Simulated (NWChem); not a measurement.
## Correlation energy of trans-dichloroethylene (C2H2Cl2)

```xyz
6

Cl    -2.1351    -0.3540     0.0000
C     -0.5566     0.3678     0.0000
C      0.5566    -0.3678     0.0000
Cl     2.1351     0.3540     0.0000
H     -0.5510     1.4596     0.0000
H      0.5510    -1.4596     0.0000
```
Charge 0, spin multiplicity 1.

Program: NWChem. All single points use one geometry, from B3LYP/def2-SVP, a minimum by its harmonic frequencies.

Basis set: cc-pVDZ. Each correlation energy counts from its own Hartree-Fock reference.

The correlated methods keep 12 core orbitals frozen. Coupled-cluster values serve here as a point of comparison, not as the truth.

```tsv
method	correlation energy (mHa)
RI-MP2	-536.4
CCSD(T)	(withheld)
CCSD	(withheld)
CR-CCSD[T]	-588.9
MP2	-536.4
CR-CCSD(T)	-588.5
CCSD+T(CCSD)	-594.1
SCS-MP2	(withheld)
```

Task: Fill in the missing entries.

Result: 
- CCSD(T), correlation energy (mHa): -593.5
- CCSD, correlation energy (mHa): -575.1
- SCS-MP2, correlation energy (mHa): -521.9
